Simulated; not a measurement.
# Ti4C3: further runs on a relaxed guess, part 3 of 4

Aim: for this structure of Ti4C3, compute bands, density of states and charges, tighten the relaxation, compute its phonons and repeat the electronic structure at other levels of theory.

DFT PBE, scalar-relativistic, plane waves, PAW.

### Step 8. Phonon dispersion

File input.yaml:

```yaml
crystal:
  lattice:
    - [4.3117350137, 0.0, 0.0]
    - [0.0, 4.3117350137, 0.0]
    - [0.0, 0.0, 4.3117350137]
  atoms:
    - { symbol: Ti, position: [0.0, 0.0, 0.0] }
    - { symbol: Ti, position: [0.0, 0.5, 0.5] }
    - { symbol: Ti, position: [0.5, 0.0, 0.5] }
    - { symbol: Ti, position: [0.5, 0.5, 0.0] }
    - { symbol: C, position: [0.5, 0.0, 0.0] }
    - { symbol: C, position: [0.0, 0.5, 0.0] }
    - { symbol: C, position: [0.0, 0.0, 0.5] }
basis:
  ecutwfc: 420
kpoints:
  mp_grid: { grid: [10, 10, 10] }
hamiltonian:
  xc: pbe
scf:
  occupations: { method: fermi_dirac, width: 0.15 }
output:
  eigenvalues: true
phonons:
  method: dfpt
  eigenvectors: true
  qmesh: [2, 2, 2]
  temperatures: { t_max: 1000, t_step: 100 }
  qpath:
    path:
      - [[0.0, 0.0, 0.0], [0.0, 0.5, 0.0], [0.5, 0.5, 0.0], [0.0, 0.0, 0.0], [0.5, 0.5, 0.5], [0.0, 0.5, 0.0]]
      - [[0.5, 0.5, 0.5], [0.5, 0.5, 0.0]]
    npoints: 8
```

Command:

```bash
dft run input.yaml --threads 1 --pin off --max-ram 2048MiB --backend cpu --events-out ev --progress --plain --runs-dir out
```

Output:

```text
Warning: RAYON_NUM_THREADS=1 ignored (pool sized by the plan → 1); use --threads N
band count auto-derived: 38 (N_el = 60.0; filled up to band 30; 37 by the electrons, moments and atoms)
Engine: dft, x86_64-unknown-linux-gnu
Pseudopotentials: kind: paw
Pseudopotential: Ti, paw, valence charge 12, recommended cutoff 420 eV (normal), Ti.paw
Pseudopotential: C, paw, valence charge 4, recommended cutoff 420 eV (normal), C.paw
Functional definition: PBE
  parameter kappa = 0.804
  parameter beta = 0.06672455060314922
  exchange = pbe_x(kappa = kappa, mu = beta*pi^2/3)
  correlation = pbe_c(beta = beta)
Crystal: 7 atoms, lattice volume = 80.160 Å³
Basis set: ecut = 420 eV, 1551 PW (Γ), exchange–correlation on 60×60×60 points (8 copies of the dense FFT grid, shifted against one another)
Bands: 38, of which v1, the nominal top of the filled ones, is band 30 counted from 1 (29 counted from 0)
Symmetry: 48 space group operations
k-points: 56 of 1000
Non-local potential: Ti, projectors of the file, l = 0: 3, l = 1: 2, l = 2: 3, l = 3: 1
Non-local potential: C, projectors of the file, l = 0: 2, l = 1: 2, l = 2: 1
PAW form: soft (Blöchl's): semilocal exchange-correlation on the pseudo side does not see the compensation charge
PAW one-centre angular grid: Ti, 590 points (default); XC on 64 Gauss nodes
PAW one-centre angular grid: C, 110 points (default); XC on 64 Gauss nodes
Initial density: superposition of atomic densities (neutral atoms: chi_scale 0, normalization atom), corrected by the library's trained network
Initial wavefunctions: pseudopotential atomic-orbital guess
Functional: x = pbe(κ = 0.804, μ = 0.2195149727645171), c = pbe(β = 0.06672455060314922)
SCF iter   1: F=—  HF=-10756.523349 eV  |F-HF|=—  |Δ(HF+E_count)|=         —  Δρ=7.65e-3  dr2=4.41e-2  ethr=1.77e-3  ⟨swp⟩=4.2  Hψ=7976  notcnv=0
preconditioner: auto → Kerker (q_TF=auto, 2.600 Å⁻¹)  [metal: Δε(μ)=0.005 eV  Ē_g=6.045 eV  σ=0.150 eV  W_gap=0.01  n_scr=26 (ndim 8)  ℏωp=21.9 eV  f_vac=0.000  D(μ)=2.53/eV (n_scr^D=18)]
SCF iter   2: F=—  HF=-10756.518456 eV  |F-HF|=—  |Δ(HF+E_count)|=   4.89e-3  Δρ=4.68e-3  dr2=1.85e-2  ethr=7.35e-5  ⟨swp⟩=1.3  Hψ=2601  notcnv=0
SCF iter   3: F=—  HF=-10756.514649 eV  |F-HF|=—  |Δ(HF+E_count)|=   3.81e-3  Δρ=8.71e-4  dr2=1.00e-3  ethr=3.09e-5  ⟨swp⟩=2.0  Hψ=2531  notcnv=0
SCF iter   4: F=—  HF=-10756.514373 eV  |F-HF|=—  |Δ(HF+E_count)|=   2.77e-4  Δρ=3.56e-4  dr2=1.69e-4  ethr=1.67e-6  ⟨swp⟩=2.2  Hψ=2924  notcnv=0
SCF iter   5: F=—  HF=-10756.514324 eV  |F-HF|=—  |Δ(HF+E_count)|=   4.81e-5  Δρ=8.09e-5  dr2=2.81e-6  ethr=2.82e-7  ⟨swp⟩=2.0  Hψ=2771  notcnv=0
SCF iter   6: F=—  HF=-10756.514321 eV  |F-HF|=—  |Δ(HF+E_count)|=   3.81e-6  Δρ=1.76e-5  dr2=1.54e-7  ethr=4.68e-9  ⟨swp⟩=2.1  Hψ=3070  notcnv=0
SCF iter   7: F=—  HF=-10756.514321 eV  |F-HF|=—  |Δ(HF+E_count)|=   7.09e-8  Δρ=3.63e-6  dr2=8.32e-9  ethr=2.57e-10  ⟨swp⟩=2.8  Hψ=4024  notcnv=0
SCF iter   8: F=—  HF=-10756.514321 eV  |F-HF|=—  |Δ(HF+E_count)|=  9.06e-10  Δρ=1.19e-6  dr2=1.15e-9  ethr=1.39e-11  ⟨swp⟩=2.4  Hψ=3631  notcnv=0
SCF iter   9: F=—  HF=-10756.514321 eV  |F-HF|=—  |Δ(HF+E_count)|=  9.82e-11  Δρ=2.33e-7  dr2=4.29e-11  ethr=1.91e-12  ⟨swp⟩=2.6  Hψ=3635  notcnv=0
SCF iter  10: F=-10756.514321 eV  HF=-10756.514321 eV  |F-HF|=0.00e0  |Δ(HF+E_count)|=  3.64e-12  Δρ=6.03e-8  dr2=2.62e-12  ethr=1.00e-12  ⟨swp⟩=5.2  Hψ=8091  notcnv=0
SCF 1 converged in 10 iterations: F = -10756.514321 eV  dr2 = 2.62e-12
Initial density: read from a saved state, or passed on in memory by an earlier SCF of this step, an earlier step, the calling program or the single point that the run made first
[... 2 lines left out ...]
eigensolver tolerance schedule: the retry pair's looser diagonalisation over-reported the residual by 1107741.87 of it (diagonalisation noise at an unbounded share of the residual, at the tolerance the schedule requests for it); recorded, not acted on — ethr = c·dr2/N_el stays at c = 1.0e-1
preconditioner: auto → Kerker (q_TF=auto, 2.600 Å⁻¹)  [metal: Δε(μ)=0.024 eV  Ē_g=6.030 eV  σ=0.150 eV  W_gap=0.04  n_scr=26 (ndim 8)  ℏωp=21.9 eV  f_vac=0.000  D(μ)=2.48/eV (n_scr^D=18)]
SCF iter   2: F=—  HF=-10756.514321 eV  |F-HF|=—  |Δ(HF+E_count)|=   2.09e-6  Δρ=1.53e-7  dr2=1.28e-11  ethr=1.00e-12  ⟨swp⟩=3.5  Hψ=4869  notcnv=0
iter 3 did not close the SCF: its close was put off for the readings that it lacked (scf_convergence_deferred on its scf_iter line)
SCF iter   3: F=-10756.514321 eV  HF=-10756.514321 eV  |F-HF|=1.82e-12  |Δ(HF+E_count)|=  3.64e-12  Δρ=1.03e-7  dr2=5.85e-12  ethr=1.00e-12  ⟨swp⟩=1.0  Hψ=2128  notcnv=0
iter 4 did not close the SCF: its close was put off for the readings that it lacked (scf_convergence_deferred on its scf_iter line)
SCF iter   4: F=-10756.514321 eV  HF=-10756.514321 eV  |F-HF|=0.00e0  |Δ(HF+E_count)|=  1.82e-12  Δρ=3.25e-8  dr2=7.00e-13  ethr=1.00e-12  ⟨swp⟩=1.0  Hψ=2128  notcnv=0
iter 5 did not close the SCF: its close was put off for the readings that it lacked (scf_convergence_deferred on its scf_iter line)
SCF iter   5: F=-10756.514321 eV  HF=-10756.514321 eV  |F-HF|=0.00e0  |Δ(HF+E_count)|=  3.64e-12  Δρ=3.08e-8  dr2=6.82e-13  ethr=1.00e-12  ⟨swp⟩=1.0  Hψ=2128  notcnv=0
iter 6 did not close the SCF: its close was put off for the readings that it lacked (scf_convergence_deferred on its scf_iter line)
SCF iter   6: F=-10756.514321 eV  HF=-10756.514321 eV  |F-HF|=0.00e0  |Δ(HF+E_count)|=  1.82e-12  Δρ=2.17e-8  dr2=2.63e-13  ethr=1.00e-12  ⟨swp⟩=1.0  Hψ=2128  notcnv=0
SCF iter   7: F=-10756.514321 eV  HF=-10756.514321 eV  |F-HF|=1.82e-12  |Δ(HF+E_count)|=  3.64e-12  Δρ=1.63e-8  dr2=1.78e-13  ethr=1.00e-12  ⟨swp⟩=1.1  Hψ=4495  notcnv=0
SCF 2 converged in 7 iterations: F = -10756.514321 eV  dr2 = 1.78e-13
phonons: the bands overlap, so this run is a metal and interpolates without the dipole-dipole term. If the crystal is really an insulator or semiconductor, its LO-TO splitting is missing
NSCF: frozen V_eff on 56 k-points
NSCF: frozen V_eff on 216 k-points
DFPT response loops at q = (0, 0, 0) (fractional): preconditioner auto → Kerker (q_TF=auto, 2.600 Å⁻¹) (partly filled bands, converged f_vac=0.000); β = 1.00, the filter's whole step (`scf.mixing.beta` (0.50) is not read by the response loops under this deck's `scf.mixing.preconditioner`; to damp them name `kerker` or `kerker_dos`, under which they read `scf.mixing.beta`, and type it under 1.00, their step now; both keys bind the ground state too); Broyden in place of MSR1
NSCF: frozen V_eff on 432 k-points
DFPT response loops at q = (0, 0, -0.5) (fractional): mixed as the last ones told, above
phonons.qmesh, q = [0.0000, 0.0000, -0.5000]: its response loops start from zero, take more passes and end by a threshold: the memory limit or budget leaves too little room for the subspace of the ground state's own states beside the solves, or none could be made (phonons.method)
```

It took 14 min on 1 thread of Intel Xeon 6975P-C (Granite Rapids), shared host.

It was stopped at the time limit.

### Step 9. Phonons at the zone centre

input.yaml, as its differences from that of step 8:

```diff
@@ -26,8 +26 @@
   eigenvectors: true
-  qmesh: [2, 2, 2]
-  temperatures: { t_max: 1000, t_step: 100 }
-  qpath:
-    path:
-      - [[0.0, 0.0, 0.0], [0.0, 0.5, 0.0], [0.5, 0.5, 0.0], [0.0, 0.0, 0.0], [0.5, 0.5, 0.5], [0.0, 0.5, 0.0]]
-      - [[0.5, 0.5, 0.5], [0.5, 0.5, 0.0]]
-    npoints: 8
```

Command:

```bash
dft run input.yaml --threads 1 --pin off --max-ram 2048MiB --backend cpu --events-out ev --progress --plain --runs-dir out
```

Output:

```text
Warning: RAYON_NUM_THREADS=1 ignored (pool sized by the plan → 1); use --threads N
band count auto-derived: 38 (N_el = 60.0; filled up to band 30; 37 by the electrons, moments and atoms)
zone centre: on kpoints.mp_grid the ground state, and the responses unless they are solved on pairs of k-points, stand on 216 of the mesh's 1000 k-points, reduced under 8 symmetry operations, with k and −k counted as one. Each operation leaves every solved displacement unchanged or reverses it
Engine: dft, x86_64-unknown-linux-gnu
Pseudopotentials: kind: paw
Pseudopotential: Ti, paw, valence charge 12, recommended cutoff 420 eV (normal), Ti.paw
Pseudopotential: C, paw, valence charge 4, recommended cutoff 420 eV (normal), C.paw
Functional definition: PBE
  parameter kappa = 0.804
  parameter beta = 0.06672455060314922
  exchange = pbe_x(kappa = kappa, mu = beta*pi^2/3)
  correlation = pbe_c(beta = beta)
Crystal: 7 atoms, lattice volume = 80.160 Å³
Basis set: ecut = 420 eV, 1551 PW (Γ), exchange–correlation on 60×60×60 points (8 copies of the dense FFT grid, shifted against one another)
Bands: 38, of which v1, the nominal top of the filled ones, is band 30 counted from 1 (29 counted from 0)
Symmetry: 48 space group operations
k-points: 216 of 1000 (irreducible under 8 space group operations)
Non-local potential: Ti, projectors of the file, l = 0: 3, l = 1: 2, l = 2: 3, l = 3: 1
Non-local potential: C, projectors of the file, l = 0: 2, l = 1: 2, l = 2: 1
PAW form: soft (Blöchl's): semilocal exchange-correlation on the pseudo side does not see the compensation charge
PAW one-centre angular grid: Ti, 590 points (default); XC on 64 Gauss nodes
PAW one-centre angular grid: C, 110 points (default); XC on 64 Gauss nodes
Initial density: superposition of atomic densities (neutral atoms: chi_scale 0, normalization atom), corrected by the library's trained network
Initial wavefunctions: pseudopotential atomic-orbital guess
Functional: x = pbe(κ = 0.804, μ = 0.2195149727645171), c = pbe(β = 0.06672455060314922)
SCF iter   1: F=—  HF=-10756.523304 eV  |F-HF|=—  |Δ(HF+E_count)|=         —  Δρ=7.65e-3  dr2=4.42e-2  ethr=1.77e-3  ⟨swp⟩=4.2  Hψ=30881  notcnv=0
preconditioner: auto → Kerker (q_TF=auto, 2.600 Å⁻¹)  [metal: Δε(μ)=0.005 eV  Ē_g=6.045 eV  σ=0.150 eV  W_gap=0.01  n_scr=26 (ndim 8)  ℏωp=21.9 eV  f_vac=0.000  D(μ)=2.53/eV (n_scr^D=18)]
SCF iter   2: F=—  HF=-10756.518451 eV  |F-HF|=—  |Δ(HF+E_count)|=   4.85e-3  Δρ=4.68e-3  dr2=1.85e-2  ethr=7.36e-5  ⟨swp⟩=1.4  Hψ=10047  notcnv=0
SCF iter   3: F=—  HF=-10756.514653 eV  |F-HF|=—  |Δ(HF+E_count)|=   3.80e-3  Δρ=8.74e-4  dr2=1.01e-3  ethr=3.09e-5  ⟨swp⟩=2.0  Hψ=9934  notcnv=0
SCF iter   4: F=—  HF=-10756.514374 eV  |F-HF|=—  |Δ(HF+E_count)|=   2.78e-4  Δρ=3.57e-4  dr2=1.72e-4  ethr=1.68e-6  ⟨swp⟩=2.2  Hψ=11441  notcnv=0
SCF iter   5: F=—  HF=-10756.514325 eV  |F-HF|=—  |Δ(HF+E_count)|=   4.92e-5  Δρ=8.19e-5  dr2=2.86e-6  ethr=2.86e-7  ⟨swp⟩=2.0  Hψ=10665  notcnv=0
SCF iter   6: F=—  HF=-10756.514321 eV  |F-HF|=—  |Δ(HF+E_count)|=   4.41e-6  Δρ=1.80e-5  dr2=1.62e-7  ethr=4.77e-9  ⟨swp⟩=2.0  Hψ=11602  notcnv=0
SCF iter   7: F=—  HF=-10756.514321 eV  |F-HF|=—  |Δ(HF+E_count)|=   7.13e-8  Δρ=3.77e-6  dr2=8.94e-9  ethr=2.71e-10  ⟨swp⟩=2.8  Hψ=15679  notcnv=0
SCF iter   8: F=—  HF=-10756.514321 eV  |F-HF|=—  |Δ(HF+E_count)|=   1.00e-9  Δρ=1.23e-6  dr2=1.24e-9  ethr=1.49e-11  ⟨swp⟩=2.2  Hψ=13061  notcnv=0
SCF iter   9: F=—  HF=-10756.514321 eV  |F-HF|=—  |Δ(HF+E_count)|=  1.09e-10  Δρ=2.32e-7  dr2=4.17e-11  ethr=2.07e-12  ⟨swp⟩=2.4  Hψ=12972  notcnv=0
SCF iter  10: F=-10756.514321 eV  HF=-10756.514321 eV  |F-HF|=3.64e-12  |Δ(HF+E_count)|=  7.28e-12  Δρ=6.06e-8  dr2=2.67e-12  ethr=1.00e-12  ⟨swp⟩=5.3  Hψ=31469  notcnv=0
SCF 1 converged in 10 iterations: F = -10756.514321 eV  dr2 = 2.67e-12
DFPT response loops at Γ: preconditioner auto → Kerker (q_TF=auto, 2.600 Å⁻¹) (partly filled bands, converged f_vac=0.000); β = 1.00, the filter's whole step (`scf.mixing.beta` (0.50) is not read by the response loops under this deck's `scf.mixing.preconditioner`; to damp them name `kerker` or `kerker_dos`, under which they read `scf.mixing.beta`, and type it under 1.00, their step now; both keys bind the ground state too); Broyden in place of MSR1
the run's response loops start from zero, take more passes and end by a threshold: the memory limit or budget leaves too little room for the subspace of the ground state's own states beside the solves, or none could be made (phonons.method)
Step cancelled. What follows is not a result of the run: it is the report of the last solve that finished, which converged after 10 SCF iterations.
Free energy (F): -10756.514321 eV
Harris-Foulkes:  -10756.514321 eV  (|F-HF|=3.64e-12)
Internal energy: -10756.312332 eV  (E = F + TS)
E sigma→0 (E₀):  -10756.413326 eV
Entropy (-TS):   -0.201989 eV (-28.856 meV/atom)
Fermi energy:    14.138142 eV
--- Per-component energies (eV) ---
  E_band       = -516.771619
  E_kinetic    = 1358.088268
  E_local      = -3273.708127  (includes V_loc(G=0)·N_el)
  E_nonlocal   = 104.100169
  E_hartree    = 1332.250379
  E_xc         = -539.167519
  E_vxc        = -673.493936  (∫ρ·V_xc dr)
  E_paw        = -4483.225452  (= ΣΔE_a)
  E_vpaw       = -696.259409  (= ΣTr[D̂ρ^β])
  E_aug_tail   = 0.000598  (compensation charges beyond the density's cutoff)
  E_ewald      = -5254.650648
  E_smearing   = -0.201989  (= −TS)
  E_closure    = 0.000000  (closes the sum)
  Σ components = -10756.514321   (vs F -10756.514321, Δ=0.00e0)
--- Band table (eV; the first three rows and the last of 216) ---
  k-point 0: bands = ["-42.6301", "-42.5466", "-42.5466", "-42.4312", "-19.0831", "-19.0831", "-19.0831", "-18.8230", "-18.8230", "-18.8230", "-18.8001", "-18.8001", "-18.8001", "-18.6175", "-18.6175", "-18.6175", "1.8969", "3.7749", "3.7749", "11.0380", "11.0380", "11.0380", "11.2586", "12.4042", "12.4042", "12.4042", "13.9153", "13.9153", "13.9153", "14.7194", "14.7194", "14.7194", "14.9628", "14.9628", "14.9628", "15.8146", "15.8146", "16.6806"]
  k-point 1: bands = ["-42.6279", "-42.5482", "-42.5466", "-42.4318", "-19.0767", "-19.0767", "-19.0735", "-18.8254", "-18.8254", "-18.8238", "-18.8014", "-18.8003", "-18.8003", "-18.6284", "-18.6214", "-18.6214", "1.9687", "3.7889", "3.8263", "10.8101", "11.0175", "11.0175", "11.4049", "12.2827", "12.2827", "12.4497", "13.5182", "14.0328", "14.0328", "14.1713", "14.4620", "14.4620", "14.6475", "15.3160", "15.3160", "15.8371", "16.3023", "16.7658"]
  k-point 2: bands = ["-42.6218", "-42.5529", "-42.5466", "-42.4332", "-19.0582", "-19.0582", "-19.0455", "-18.8396", "-18.8396", "-18.8257", "-18.8058", "-18.7939", "-18.7939", "-18.6589", "-18.6325", "-18.6325", "2.1743", "3.8115", "3.9672", "10.4237", "10.9640", "10.9640", "11.6126", "12.0390", "12.0390", "12.5838", "12.7221", "13.1046", "13.9773", "13.9773", "14.4452", "14.5310", "14.5310", "15.7981", "15.7981", "15.9006", "16.3044", "16.7133"]
  k-point 215: bands = ["-42.5707", "-42.5707", "-42.5707", "-42.4418", "-19.1385", "-19.1385", "-19.1385", "-19.1275", "-18.7595", "-18.7595", "-18.6967", "-18.6967", "-18.6967", "-18.6237", "-18.6237", "-18.6237", "5.0380", "5.0380", "5.0380", "8.0621", "8.6351", "8.6351", "8.6351", "10.9893", "10.9893", "10.9893", "11.0308", "11.0308", "14.1971", "14.1971", "14.1971", "14.2317", "16.8667", "16.8667", "16.8667", "16.8994", "16.8994", "17.0642"]
End of that report.
Error: SIGTERM received: cancelled by the caller after 3 completed zone-centre DFPT responses
```

Wall time 4.5 min (1 thread of Intel Xeon 6975P-C (Granite Rapids), shared host).

Time ran out before the run ended; nothing from it is used below.

[end of part 3 of 4]
